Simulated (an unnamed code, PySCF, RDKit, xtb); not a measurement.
# MgBHSF: from the formula to a structure

Given the formula MgBHSF (odd number of electrons) and nothing else, which arrangement of the atoms is the most stable in the gas at 600 K, and what are its properties?

The funnel: GFN2-xTB relaxations, single points with a density functional, relaxations at PBE0-D3(BJ)/pcseg-1, harmonic vibrations, and a last energy at a higher level. All values are calculated.

6 further runs of the same task are left out: 1 that didn't finish, 5 set aside as unsound or not needed.

## (1) Candidates

A program enumerates the bonding patterns with one Lewis structure each (two rings at most, one unusual centre or charged pair), with their diastereomers. O–O, O–halogen and N–halogen bonds and N–N–N chains are not drawn. That gives 29 candidates.

c044 F[B]([Mg])S; c110 F[B][S][MgH]; c161 [B]=[SH][Mg][F]; c175 [F][Mg][BH][S]; c179 B#[S@H](F)[Mg]; c193 FS[B][MgH]; c226 [B]=[S@](F)[MgH]; c237 [BH][S][Mg][F]; c308 [B]=[S+][MgH-][F]; c321 [F][Mg-]1[B][SH+]1; c400 F[BH][Mg][S]; c408 F[S@@H]1[B][Mg]1; c546 FS[BH][Mg]; c562 F/B=[SH]/[Mg]; c574 F[B+][MgH-][S]; c576 F[S@+]1[B][MgH-]1; c612 [BH+][Mg-]([F])[S]; c631 F[B][Mg][SH]; c653 F/[SH]=[B]\[Mg]; c660 F/B=[SH]\[Mg]; c706 FB[S][Mg]; c751 [F][MgH-][B+][S]; c806 F[S]1[BH][Mg]1; c820 [BH][Mg][S]F; c878 [F][Mg][B]S; c883 F/[SH]=[B]/[Mg]; c905 B=[S@](F)[Mg]; c950 F[B]([MgH])[S]; c990 F[B]1[Mg][SH]1.

Candidates are built by distance geometry, with a force field where one applies, in up to four conformers (letters a to d). 6 starts with atoms placed at random are added, to find patterns that the rules miss.

## (2) Search with GFN2-xTB

All 35 starts are relaxed the same way. One of them, c653a (enumerated, embedded by distance geometry and UFF), in full:

start.xyz

```xyz
5
c653a
B      0.712447    -0.287594    -1.794459
F      0.264541    -2.498806    -2.540793
Mg     1.215967     0.321870    -1.286102
S      0.105266    -0.839519    -2.371232
H     -1.234063    -0.587526    -2.752644
```

Started as:

```console
$ xtb start.xyz --gfn 2 --opt --uhf 1
```

Output, cut to the lines that bear on the results:

```text
* xtb version 6.7.1
[...]
          :  # basis functions                  29          :
[...]
          :  # electrons                        19          :
[...]
          :  Hamiltonian                  GFN2-xTB          :
[...]
          :  net charge                          0          :
          :  unpaired electrons                  1          :
[...]
   *** convergence criteria satisfied after 18 iterations ***
[...]
   *** GEOMETRY OPTIMIZATION CONVERGED AFTER 106 ITERATIONS ***
[...]
   *** convergence criteria satisfied after 3 iterations ***
[...]
         ::                     SUMMARY                     ::
         :::::::::::::::::::::::::::::::::::::::::::::::::::::
         :: total energy             -10.332587856273 Eh    ::
         :: gradient norm              0.000328355867 Eh/a0 ::
         :: HOMO-LUMO gap              2.340439534924 eV    ::
         ::.................................................::
         :: SCC energy               -10.383947948922 Eh    ::
         :: -> isotropic ES            0.093030573310 Eh    ::
         :: -> anisotropic ES          0.003715107782 Eh    ::
         :: -> anisotropic XC          0.000529710892 Eh    ::
         :: -> dispersion             -0.002201030648 Eh    ::
         :: repulsion energy           0.051360092650 Eh    ::
         :: add. restraining           0.000000000000 Eh    ::
         :: total charge              -0.000000000000 e     ::
         :::::::::::::::::::::::::::::::::::::::::::::::::::::
[...]
        10        1.0000           -0.3568592              -9.7106 (HOMO)
        11                         -0.2708496              -7.3702 (LUMO)
[...]
     #   Z          covCN         q      C6AA      α(0)
     1   5 B        2.710     0.224    18.077     7.130
     2   9 F        0.639    -0.391    13.433     4.325
     3  12 Mg       2.004     0.423   106.391    24.055
     4  16 S        1.403    -0.215   149.341    20.614
     5   1 H        0.941    -0.041     3.883     3.081
[...]
     #   Z sym  total        # sym  WBO       # sym  WBO       # sym  WBO
 ---------------------------------------------------------------------------
     1   5 B    3.506 --     4 S    1.983     5 H    0.930     3 Mg   0.559
     2   9 F    1.081 --     3 Mg   0.989
     3  12 Mg   1.865 --     2 F    0.989     1 B    0.559     4 S    0.272
     4  16 S    2.327 --     1 B    1.983     3 Mg   0.272
     5   1 H    0.997 --     1 B    0.930
 ---------------------------------------------------------------------------
[...]
molecular dipole:
                 x           y           z       tot (Debye)
 q only:       -0.766       0.448      -0.515
   full:       -1.094       0.665      -0.919       4.005
molecular quadrupole (traceless):
[...]
          | TOTAL ENERGY              -10.332587856273 Eh   |
          | GRADIENT NORM               0.000328355867 Eh/α |
          | HOMO-LUMO GAP               2.340439534924 eV   |
           -------------------------------------------------
[...]
```

## (3) Distinct minima at GFN2-xTB

35 of the 35 relaxations converged; 17 ended on a minimum already found. 

```
label             start        SMILES after     spin  energy (kcal/mol)           note
c706a             drawn  [BH]1[F][Mg][S]1 ‡  doublet                0.0  bonds changed
c175a  drawn and random      [F][Mg][BH][S]  doublet               10.2               
c237a             drawn   [BH][S].[F][Mg] ‡  doublet               10.8  loosely bound
c905a             drawn   [BH][S].[F][Mg] ‡  doublet               10.9  loosely bound
 c090  random and drawn  [B]1[F][MgH][S]1 ‡  doublet               34.6               
c308a             drawn  [B]1[F][MgH][S]1 ‡  doublet               34.6  bonds changed
c110a             drawn  [F][B]1[MgH][S]1 ‡  doublet               37.2  bonds changed
c751a  drawn and random    [F][MgH][B][S] ‡  doublet               42.1               
c408a             drawn         [F][Mg][B]S  doublet               58.6  bonds changed
c179a             drawn         [F][Mg][B]S  doublet               58.7  bonds changed
c321a             drawn         [F][Mg][B]S  doublet               58.8  bonds changed
c562a             drawn         [F][Mg][B]S  doublet               59.7  bonds changed
c400a             drawn        F[BH][Mg][S]  doublet               61.6               
 c998  random and drawn  [SH][B]1[F][Mg]1 ‡  doublet               63.4               
c044a             drawn  [SH][B]1[F][Mg]1 ‡  doublet               63.6  bonds changed
c660a             drawn  [B]1[F][Mg][SH]1 ‡  doublet               71.5  bonds changed
c631a             drawn        F[B][Mg][SH]  doublet               79.4               
 c056  random and drawn  [BH][Mg]1[F][S]1 ‡  doublet              128.0
```

‡ marks the bonded skeleton alone, with all bonds drawn single: no Lewis structure was assigned that passes a check against the bond lengths.

GFN2-xTB has no spin polarisation, so it can't rank spin states and is rough for open shells.

## (4) Second filter: single points

A choice of the minima (the low ones first, few conformers of a pattern, up to a cap) and the lowest that fell apart get a single point at r2SCAN-D4/def2-SVP on the tight-binding geometry, and one at HF/STO-3G for comparison. The first, c706a:

input.yaml

```yaml
crystal:
  periodic: [false, false, false]
  atoms:
    - {symbol: B, position_ang: [0.060245, -1.224217, -2.585723]}
    - {symbol: F, position_ang: [-0.840187, -0.269484, -2.070002]}
    - {symbol: Mg, position_ang: [0.567629, 0.734358, -0.725254]}
    - {symbol: S, position_ang: [1.657838, -1.153608, -1.981091]}
    - {symbol: H, position_ang: [-0.389269, -1.961856, -3.374187]}
basis:
  gaussian:
    orbitals: def2-SVP
magnetization:
  spin_polarized: true
  initial_magnetization: 1
hamiltonian:
  xc: r2scan
  dispersion: d4
scf:
  lower_state_search: off
```

Started as:

```console
$ dft run input.yaml --threads 1 --pin off --max-ram 2610MiB --events-out events.jsonl --progress --plain --runs-dir runs
```

Output, cut to the lines that bear on the results:

```text
Warning: RAYON_NUM_THREADS=1 ignored (pool sized by the plan → 1); use --threads N
Functional definition: r2SCAN
  name "r2SCAN"
[...]
744 factors; their error is unknown
[...]
mean field -19681.08740763 eV, -723.2666219101 hartree, gradient 4.6e-6 eV, S^2 0.750937; 0 other end points of the search recorded, 0 dependent functions left out
reference -19681.08742809 eV, -723.2666226620 hartree; 22, 21 occupied and 47, 48 virtual orbitals, 744 factors
Total energy: -19681.10913936 eV, -723.2674205366 hartree
Checks for a lower state left out: stability, starts, cluster_reference, orbital_swaps, neighbouring_geometries, increment
```

Wall time 8.1 s (1 thread of AMD EPYC (Zen 3), shared host).

Relative energies in kcal/mol, each column from its lowest structure that stays in one piece:

```
label              SMILES     spin  GFN2-xTB  HF/STO-3G  r2SCAN-D4/def2-SVP
c706a  [BH]1[F][Mg][S]1 ‡  doublet       0.0        0.0                 0.0
c175a      [F][Mg][BH][S]  doublet      10.2       31.9                30.3
c237a   [BH][S].[F][Mg] ‡  doublet      10.8       83.1                36.3
c905a   [BH][S].[F][Mg] ‡  doublet      10.9       83.3                37.1
```

‡ marks the bonded skeleton alone, with all bonds drawn single: no Lewis structure was assigned that passes a check against the bond lengths.

## (5) Refinement at PBE0-D3(BJ)/pcseg-1

3 candidates are relaxed at PBE0-D3(BJ)/pcseg-1 (chosen among the lowest in one piece). The first, c706a:

input.yaml, as its differences from that of step 4:

```diff
@@ -10,3 +10,5 @@
   gaussian:
-    orbitals: def2-SVP
+    orbitals: pcseg-1.json
+relax:
+  f_tol: 0.003
 magnetization:
@@ -15,5 +17,3 @@
 hamiltonian:
-  xc: r2scan
-  dispersion: d4
-scf:
-  lower_state_search: off
+  xc: pbe0
+  dispersion: d3bj
```

The basis set pcseg-1 is read from a file made from the Basis Set Exchange's data (not shown).

Started as:

```console
$ dft run input.yaml --threads 1 --pin off --max-ram 2610MiB --events-out events.jsonl --progress --plain --runs-dir runs
```

Output, cut to the lines that bear on the results:

```text
Warning: RAYON_NUM_THREADS=1 ignored (pool sized by the plan → 1); use --threads N
[...]
Functional definition: PBE0
  name "PBE0"
[...]
652 factors; integrals over basis functions are off by at most 2.0e-4 eV
[...]
mean field -19680.03793687 eV, -723.2280545711 hartree, gradient 2.2e-5 eV, S^2 0.750837; 0 other end points of the search recorded, 0 dependent functions left out
[...]
reference -19680.03797293 eV, -723.2280558964 hartree; 22, 21 occupied and 39, 40 virtual orbitals, 652 factors
relax step   1: F+E_penalty+E_count = -19680.13534852 eV  Δ(F+E_penalty+E_count) = +0.000e0 eV  max|allowed force component| = 1.035e0 eV/Å  Δτ_max = 0.0000 Å  (29 SCF iters, accepted)
[...]
relax step   3: F+E_penalty+E_count = -19680.17549437 eV  Δ(F+E_penalty+E_count) = -7.321e-3 eV  max|allowed force component| = 9.105e-2 eV/Å  Δτ_max = 0.0198 Å  (32 SCF iters, accepted)
[...]
652 factors; integrals over basis functions are off by at most 1.8e-4 eV
mean field -19680.08056666 eV, -723.2296211869 hartree, gradient 3.1e-5 eV, S^2 0.750830; 1 other end points of the search recorded, 0 dependent functions left out
[...]
reference -19680.08060283 eV, -723.2296225164 hartree; 22, 21 occupied and 39, 40 virtual orbitals, 652 factors
Total energy: -19680.17771359 eV, -723.2331912708 hartree
Atom 0 at     0.047704    -1.222672    -2.589231 Å, force     0.001862     0.000048    -0.000215 eV/Å
Atom 1 at    -0.871505    -0.282934    -2.092000 Å, force    -0.000363     0.000603     0.000733 eV/Å
Atom 2 at     0.612163     0.729402    -0.712584 Å, force    -0.000078     0.000709     0.000529 eV/Å
Atom 3 at     1.674745    -1.120205    -1.946128 Å, force    -0.001085    -0.000390    -0.000409 eV/Å
Atom 4 at    -0.406851    -1.978398    -3.396314 Å, force    -0.000336    -0.000970    -0.000638 eV/Å
Dipole moment:    -0.256753     0.479917     0.326555 e Å
```

Run time: 99 s. Hardware: 1 thread of AMD EPYC (Zen 3), shared host.

Energy change by step (eV): 0.0000, -0.0328, -0.0401, -0.0408, -0.0397, -0.0406, -0.0420, -0.0422, -0.0423, -0.0423, -0.0423.

After the run. Bond lengths: B1–F2 1.405 Å, F2–Mg3 2.265 Å, B1–S4 1.753 Å, Mg3–S4 2.464 Å, B1–H5 1.195 Å. Angles: B1–F2–Mg3 94.9°, F2–B1–S4 116.0°, F2–Mg3–S4 69.0°, B1–S4–Mg3 80.1°, F2–B1–H5 114.4°, S4–B1–H5 129.6°.

## (6) The relaxed candidates

```
label     spin  r2SCAN-D4/def2-SVP (kcal/mol)  PBE0-D3(BJ)/pcseg-1, relaxed (kcal/mol)     time                              note
c706a  doublet                            0.0                                      0.0     99 s                                  
c237a  doublet                           36.3                                      0.0  2.3 min             same minimum as c706a
c175a  doublet                           30.3                                     27.4     93 s  rearranged to [F][Mg]1[BH][S]1 ‡
```

‡ marks the bonded skeleton alone, with all bonds drawn single: no Lewis structure was assigned that passes a check against the bond lengths.

c706a: Bond lengths: B1–F2 1.405 Å, F2–Mg3 2.265 Å, B1–S4 1.753 Å, Mg3–S4 2.464 Å, B1–H5 1.195 Å. Angles: B1–F2–Mg3 94.9°, F2–B1–S4 116.0°, F2–Mg3–S4 69.0°, B1–S4–Mg3 80.1°, F2–B1–H5 114.4°, S4–B1–H5 129.6°.

c237a: Bond lengths: B1–F2 1.406 Å, F2–Mg3 2.265 Å, B1–S4 1.752 Å, Mg3–S4 2.464 Å, B1–H5 1.195 Å. Angles: B1–F2–Mg3 94.9°, F2–B1–S4 116.0°, F2–Mg3–S4 69.0°, B1–S4–Mg3 80.1°, F2–B1–H5 114.4°, S4–B1–H5 129.6°.

c175a: Bond lengths: B1–Mg3 2.372 Å, F2–Mg3 1.761 Å, B1–S4 1.715 Å, Mg3–S4 2.458 Å, B1–H5 1.195 Å. Angles: B1–Mg3–F2 166.2°, B1–Mg3–S4 41.5°, F2–Mg3–S4 152.3°, Mg3–B1–S4 71.9°, B1–S4–Mg3 66.5°, Mg3–B1–H5 148.1°, S4–B1–H5 139.9°.

## (7) Harmonic analysis of the finalists

The lowest few in one piece go on as finalists. Harmonic vibrations at PBE0-D3(BJ)/pcseg-1 test each finalist and give the zero-point energy and the thermal terms. The first, c706a:

input.yaml

```yaml
crystal:
  periodic: [false, false, false]
  atoms:
    - symbol: B
      position_ang: [0.047704, -1.222672, -2.589231]
    - symbol: F
      position_ang: [-0.871505, -0.282934, -2.092000]
    - symbol: Mg
      position_ang: [0.612163, 0.729402, -0.712584]
    - symbol: S
      position_ang: [1.674745, -1.120205, -1.946128]
    - symbol: H
      position_ang: [-0.406851, -1.978398, -3.396314]
basis:
  gaussian:
    orbitals: pcseg-1.json
magnetization:
  spin_polarized: true
  initial_magnetization: 1
hamiltonian:
  xc: {name: PBE0}
  dispersion: d3bj
scf:
  lower_state_search: off
phonons: {}
```

The basis set pcseg-1 is read from a file made from the Basis Set Exchange's data (not shown).

Started as:

```console
$ dft run input.yaml --threads 1 --pin off --max-ram 2610MiB --events-out events.jsonl --progress --plain --runs-dir runs
```

Output, cut to the lines that bear on the results:

```text
Warning: RAYON_NUM_THREADS=1 ignored (pool sized by the plan → 1); use --threads N
Functional definition: PBE0
  name "PBE0"
[...]
654 factors; integrals over basis functions are off by at most 1.6e-4 eV
[...]
mean field -19680.08056957 eV, -723.2296212941 hartree, gradient 8.1e-6 eV, S^2 0.750830; 0 other end points of the search recorded, 0 dependent functions left out
[...]
reference -19680.08060575 eV, -723.2296226237 hartree; 22, 21 occupied and 39, 40 virtual orbitals, 654 factors
[...]
654 factors; integrals over basis functions are off by at most 1.6e-4 eV
mean field -19680.08045902 eV, -723.2296172315 hartree, gradient 1.3e-6 eV, S^2 0.750826; 0 other end points of the search recorded, 0 dependent functions left out
[...]
reference -19680.08049521 eV, -723.2296185612 hartree; 22, 21 occupied and 39, 40 virtual orbitals, 654 factors
[...]
654 factors; integrals over basis functions are off by at most 1.6e-4 eV
[...]
mean field -19680.08053978 eV, -723.2296201994 hartree, gradient 9.5e-7 eV, S^2 0.750830; 0 other end points of the search recorded, 0 dependent functions left out
[...]
reference -19680.08057596 eV, -723.2296215289 hartree; 22, 21 occupied and 39, 40 virtual orbitals, 654 factors
Total energy: -19680.17771651 eV, -723.2331913781 hartree
Atom 0 at     0.047704    -1.222672    -2.589231 Å, force     0.001855     0.000040    -0.000223 eV/Å
Atom 1 at    -0.871505    -0.282934    -2.092000 Å, force    -0.000369     0.000616     0.000742 eV/Å
Atom 2 at     0.612163     0.729402    -0.712584 Å, force    -0.000075     0.000703     0.000525 eV/Å
Atom 3 at     1.674745    -1.120205    -1.946128 Å, force    -0.001076    -0.000383    -0.000400 eV/Å
Atom 4 at    -0.406851    -1.978398    -3.396314 Å, force    -0.000336    -0.000976    -0.000644 eV/Å
Dipole moment:    -0.256752     0.479917     0.326556 e Å
Vibrations: 150.34 170.01 322.60 453.87 801.46 846.34 979.28 1130.74 2724.29 cm⁻¹, zero-point energy 0.469833 eV
Checks for a lower state left out: stability, starts, cluster_reference, orbital_swaps, neighbouring_geometries, increment
```

It took 2.4 min on 1 thread of AMD EPYC (Zen 3), shared host.

## (8) Thermal terms of the finalists

At 600 K and 1 atm, ideal gas, rigid rotor and harmonic oscillator:

```
label              SMILES     spin  point group  lowest mode (cm⁻¹)  zero-point (kcal/mol)  G − E (kcal/mol)
c706a  [BH]1[F][Mg][S]1 ‡  doublet           Cs                 150                   10.8             -32.1
c175a  [F][Mg]1[BH][S]1 ‡  doublet           Cs                 113                    9.3             -35.3
```

‡ marks the bonded skeleton alone, with all bonds drawn single: no Lewis structure was assigned that passes a check against the bond lengths.

## (9) Energies at the top level

Single points at CCSD(T)/def2-SVP + MP2/def2-TZVPP - MP2/def2-SVP on the refined geometries decide the order.

c706a, CCSD(T)/def2-SVP:

input.yaml, as its differences from that of step 7:

```diff
@@ -15,3 +15,3 @@
   gaussian:
-    orbitals: pcseg-1.json
+    orbitals: def2-SVP
 magnetization:
@@ -19,7 +19,6 @@
   initial_magnetization: 1
-hamiltonian:
-  xc: {name: PBE0}
-  dispersion: d3bj
+correlation:
+  method: ccsd_t
+  frozen_orbitals: {F: 1, H: 0, S: 5, B: 1, Mg: 1}
 scf:
-  lower_state_search: off
-phonons: {}
+  omitted_lower_state_checks: [cluster_reference]
```

Started as:

```console
$ dft run input.yaml --threads 1 --pin off --max-ram 2610MiB --events-out events.jsonl --progress --plain --runs-dir runs
```

Output, cut to the lines that bear on the results:

```text
Warning: RAYON_NUM_THREADS=1 ignored (pool sized by the plan → 1); use --threads N
Functional definition: HF
  name "HF"
[...]
626 factors; integrals over basis functions are off by at most 9.2e-4 eV
[...]
mean field -19637.70610940 eV, -721.6723886052 hartree, gradient 5.5e-6 eV, S^2 0.751243; 0 other end points of the search recorded, 0 dependent functions left out
8 core orbitals not correlated: weight in the atoms' cores, before any rotation towards them, 1.000 or more for the frozen orbitals, at most 0.000 for the correlated occupied ones
reference -19637.70610940 eV, -721.6723886052 hartree; 14, 13 occupied and 47, 48 virtual orbitals, 626 factors
second order -11.33857717 eV of doubles, -0.00000000 eV of singles
cycle   1  -11.60455866 eV  change   -2.7e-1 eV  update   8.8e-2
[...]
cycle  10  -11.96546976 eV  change    1.6e-5 eV  update   1.9e-5
perturbative correction -0.33128029 eV, -0.0121743262 hartree
Total energy: -19650.00285946 eV, -722.1242858347 hartree
Checks for a lower state left out: cluster_reference
```

Run time: 25 s. Hardware: 1 thread of AMD EPYC (Zen 3), shared host.

## (10) c706a at MP2/def2-TZVPP

input.yaml, as its differences from that of step 9:

```diff
@@ -14,11 +14,4 @@
 basis:
-  gaussian:
-    orbitals: def2-SVP
-magnetization:
-  spin_polarized: true
-  initial_magnetization: 1
-correlation:
-  method: ccsd_t
-  frozen_orbitals: {F: 1, H: 0, S: 5, B: 1, Mg: 1}
-scf:
-  omitted_lower_state_checks: [cluster_reference]
+  gaussian: {orbitals: def2-TZVPP}
+magnetization: {spin_polarized: true, initial_magnetization: 1}
+correlation: {method: mp2, frozen_orbitals: {F: 1, H: 0, S: 5, B: 1, Mg: 1}}
```

Started as:

```console
$ dft run input.yaml --threads 1 --pin off --max-ram 2610MiB --events-out events.jsonl --progress --plain --runs-dir runs
```

Output:

```text
Warning: RAYON_NUM_THREADS=1 ignored (pool sized by the plan → 1); use --threads N
Functional definition: HF
  name "HF"
  exchange = exact_x
  correlation = 0
999 factors; integrals over basis functions are off by at most 8.7e-4 eV
mean field evaluation 1: about -19645.3200 eV, gradient 1.8e1 eV
mean field evaluation 2: about -19645.3253 eV, gradient 1.8e1 eV
mean field evaluation 4: about -19647.3485 eV, gradient 2.3e0 eV
mean field evaluation 8: about -19647.4599 eV, gradient 1.8e-1 eV
mean field -19647.46088596 eV, -722.0308700318 hartree, gradient 8.4e-6 eV, S^2 0.751496; 0 other end points of the search recorded, 0 dependent functions left out
8 core orbitals not correlated: weight in the atoms' cores, before any rotation towards them, 1.000 or more for the frozen orbitals, at most 0.000 for the correlated occupied ones
reference -19647.46088596 eV, -722.0308700318 hartree; 14, 13 occupied and 128, 129 virtual orbitals, 999 factors
second order -19.06693060 eV of doubles, -0.00000000 eV of singles
Total energy: -19666.52781656 eV, -722.7315668073 hartree
```

Run time: 13 s. Hardware: 1 thread of AMD EPYC (Zen 3), shared host.

(Continued in part 2 of 2.)
